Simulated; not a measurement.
# Se2O3: a trial structure relaxed, part 2 of 2

Where does Se2O3 go from the start given, Mg3P2 type (Pn-3m, No. 224)?

DFT PBE, scalar-relativistic, plane waves, PAW. The steps go on from the part before.

## Step 4: Relaxing cell and atoms

input.yaml reads:

```yaml
crystal:
  lattice:
    - [5.0955448924, 0.0, 0.0]
    - [0.0, 5.0955448924, 0.0]
    - [0.0, 0.0, 5.0955448924]
  atoms:
    - { symbol: Se, position: [0.25, 0.25, 0.25] }
    - { symbol: Se, position: [0.25, 0.75, 0.75] }
    - { symbol: Se, position: [0.75, 0.75, 0.25] }
    - { symbol: Se, position: [0.75, 0.25, 0.75] }
    - { symbol: O, position: [0.0, 0.5, 0.5] }
    - { symbol: O, position: [0.0, 0.5, 0.0] }
    - { symbol: O, position: [0.5, 0.0, 0.5] }
    - { symbol: O, position: [0.0, 0.0, 0.5] }
    - { symbol: O, position: [0.5, 0.0, 0.0] }
    - { symbol: O, position: [0.5, 0.5, 0.0] }
basis:
  ecutwfc: 420
kpoints:
  mp_grid: { grid: [8, 8, 8] }
hamiltonian:
  xc: pbe
scf:
  occupations: { method: gaussian, width: 0.1 }
output:
  forces: true
  stress: true
  eigenvalues: true
relax:
  adjacent_minimum: "off"
  f_tol: 0.01
  max_steps: 80
  cell: { stress_tol: 0.05 }
```

Command:

```
$ dft run input.yaml --threads 1 --pin off --max-ram 2560MiB --backend cpu --events-out ev --progress --plain --runs-dir out
```

Output, cut to the lines that bear on the results:

```text
Warning: RAYON_NUM_THREADS=1 ignored (pool sized by the plan → 1); use --threads N
[...]
Pseudopotentials: kind: paw
Pseudopotential: Se, paw, valence charge 16, recommended cutoff 420 eV (normal), Se.paw
Pseudopotential: O, paw, valence charge 6, recommended cutoff 420 eV (normal), O.paw
Functional definition: PBE
[...]
Crystal: 10 atoms, lattice volume = 132.304 Å³
Basis set: ecut = 420 eV, 2553 PW (Γ), exchange–correlation on 72×72×72 points (8 copies of the dense FFT grid, shifted against one another)
Bands: 60, of which v1, the nominal top of the filled ones, is band 50 counted from 1 (49 counted from 0)
Symmetry: 48 space group operations
Space group: Pn-3m (ITA 224), of the structure as read, at distance tolerance 5.1e-5 Å
k-points: 35 of 512
[...]
SCF iter   1: F=—  HF=-25265.447099 eV  |F-HF|=—  |Δ(HF+E_count)|=         —  Δρ=4.61e-3  dr2=3.06e-2  ethr=1.77e-3  ⟨swp⟩=5.0  Hψ=7366  notcnv=0
[...]
  cell:  # Å, volume = 132.2083 Å³
    - [5.094320451617803, -1.2037062152420224e-35, -8.024708101613482e-36]
    - [-1.2037062152420224e-35, 5.094320451617803, 0.0]
    - [4.012354050806741e-36, 0.0, 5.094320451617803]
  atoms:
    - { symbol: Se, position: [0.24999999999999997, 0.24999999999999997, 0.24999999999999997] }
    - { symbol: Se, position: [0.24999999999999997, 0.75, 0.75] }
    - { symbol: Se, position: [0.75, 0.75, 0.24999999999999997] }
    - { symbol: Se, position: [0.75, 0.24999999999999997, 0.75] }
    - { symbol: O, position: [-3.937119714901504e-36, 0.49999999999999994, 0.49999999999999994] }
    - { symbol: O, position: [1.5748478859606016e-36, 0.49999999999999994, -1.866194744863313e-35] }
    - { symbol: O, position: [0.49999999999999994, -1.0236511258743912e-36, 0.49999999999999994] }
    - { symbol: O, position: [1.1811359144704513e-36, -6.299391543842405e-37, 0.49999999999999994] }
    - { symbol: O, position: [0.49999999999999994, -8.267951401293159e-37, 1.913440181442131e-35] }
    - { symbol: O, position: [0.49999999999999994, 0.49999999999999994, -1.7323326745566614e-36] }
```

It took 26 s on 1 thread of Intel Xeon 6975P-C (Granite Rapids), shared host; peak memory 0.56 GiB.

Step by step:

```csv
step,energy from step 1 (eV/cell),largest force component (eV/Å),pressure (GPa),volume (Å³)
1,0.0000,0.0000,-0.11,132.30
2,-0.0004,0.0000,-0.01,132.21
3,-0.0001,0.0000,-0.02,132.21
```

Step 1 is the start. Step 3 repeats the geometry before it on a plane-wave basis chosen anew for that cell, so its energy need not be comparable with the rows above.

|  | before | after | change |
| --- | --- | --- | --- |
| a (Å) | 5.096 | 5.094 | 0.0 % |
| b (Å) | 5.096 | 5.094 | 0.0 % |
| c (Å) | 5.096 | 5.094 | 0.0 % |
| volume (Å³/atom) | 13.23 | 13.22 | -0.1 % |
| shortest distance (Å) | 2.206 | 2.206 | 0.0 % |
| space group (0.01 Å) | Pn-3m | Pn-3m | same |

The run keeps the 48 symmetry operations of the start, so it could not have lowered the symmetry.

## Step 5: Variant: mp_grid.grid [12, 12, 12]

input.yaml: that of step 4 with these lines changed.

```diff
@@ -2,5 +2,5 @@
   lattice:
-    - [5.0955448924, 0.0, 0.0]
-    - [0.0, 5.0955448924, 0.0]
-    - [0.0, 0.0, 5.0955448924]
+    - [5.0943204516, 0.0, 0.0]
+    - [0.0, 5.0943204516, 0.0]
+    - [0.0, 0.0, 5.0943204516]
   atoms:
@@ -19,3 +19,3 @@
 kpoints:
-  mp_grid: { grid: [8, 8, 8] }
+  mp_grid: { grid: [12, 12, 12] }
 hamiltonian:
@@ -26,8 +26,3 @@
   forces: true
+  eigenvalues: true
   stress: true
-  eigenvalues: true
-relax:
-  adjacent_minimum: "off"
-  f_tol: 0.01
-  max_steps: 80
-  cell: { stress_tol: 0.05 }
```

Command:

```
$ dft run input.yaml --threads 1 --pin off --max-ram 2560MiB --backend cpu --events-out ev --progress --plain --runs-dir out
```

Output, cut to the lines that bear on the results:

```text
Warning: RAYON_NUM_THREADS=1 ignored (pool sized by the plan → 1); use --threads N
[...]
[... 4 set-up lines as earlier in the session ...]
[...]
Crystal: 10 atoms, lattice volume = 132.208 Å³
Basis set: ecut = 420 eV, 2553 PW (Γ), exchange–correlation on 72×72×72 points (8 copies of the dense FFT grid, shifted against one another)
Bands: 60, of which v1, the nominal top of the filled ones, is band 50 counted from 1 (49 counted from 0)
[... 2 set-up lines as earlier in the session ...]
k-points: 84 of 1728
[...]
SCF iter   1: F=—  HF=-25265.444475 eV  |F-HF|=—  |Δ(HF+E_count)|=         —  Δρ=4.48e-3  dr2=2.88e-2  ethr=1.77e-3  ⟨swp⟩=5.0  Hψ=17752  notcnv=0
[...]
SCF converged after 6 iterations
Free energy (F): -25265.441396 eV
[...]
E sigma→0 (E₀):  -25265.438162 eV
Entropy (-TS):   -0.006469 eV (-0.647 meV/atom)
Fermi energy:    9.412432 eV
[...]
--- Forces (eV/Å), atoms counted from 1 ---
  atom   1  Se    -0.00000000     0.00000000    -0.00000000
  atom   2  Se    -0.00000000     0.00000000     0.00000000
  atom   3  Se    -0.00000000    -0.00000000    -0.00000000
  atom   4  Se    -0.00000000    -0.00000000     0.00000000
  atom   5  O      0.00000000    -0.00000000     0.00000000
  atom   6  O     -0.00000000    -0.00000000     0.00000000
  atom   7  O     -0.00000000    -0.00000000    -0.00000000
  atom   8  O      0.00000000     0.00000000     0.00000000
[...]
--- Stress (GPa, compression-positive) ---
        0.016444      -0.000000      -0.000000
       -0.000000       0.016444       0.000000
        0.000000       0.000000       0.016444
  P = ⅓ Tr σ = 0.0164 GPa (0.164 kbar)
--- Band table (eV; the first three rows and the last of 84) ---
[...]
```

Wall time 16 s (1 thread of Intel Xeon 6975P-C (Granite Rapids), shared host); peak memory 0.72 GiB.

```
    run     ending  energy change  pressure (GPa)  gap (eV)  force (eV/Å)  cycles  time
 step 4  converged              0             0.0      0.00          0.00       -  26 s
variant  converged  +0.2 meV/atom             0.0      0.00          0.00       6  16 s
```

Changing the k-point mesh hardly moves the energy: +0.2 meV/atom.

## Step 6: Results

The summary covers parts 1 to 2. Changes of volume or cell count from the first structure of part 1.

Formation energies count from the elements, computed with the same settings in runs not shown here.

```
                          quantity                                                                      value
                              cell  a = 5.094 Å, b = 5.094 Å, c = 5.094 Å, α = 90.00°, β = 90.00°, γ = 90.00°
                       space group                                                            Pn-3m (No. 224)
                            volume                                                              13.22 Å³/atom
                   gap on the mesh                                                               none (metal)
formation energy from the elements                                                             +0.069 eV/atom
```

In words: The space group stayed Pn-3m, and from the first guess the volume went from 17.18 to 13.22 Å³/atom. The formation energy of +0.07 eV/atom is positive, so the elements lie lower than this structure; another structure of the compound can lie lower. The final runs have no spin polarisation, so no magnetic state was tried and one may lie lower.
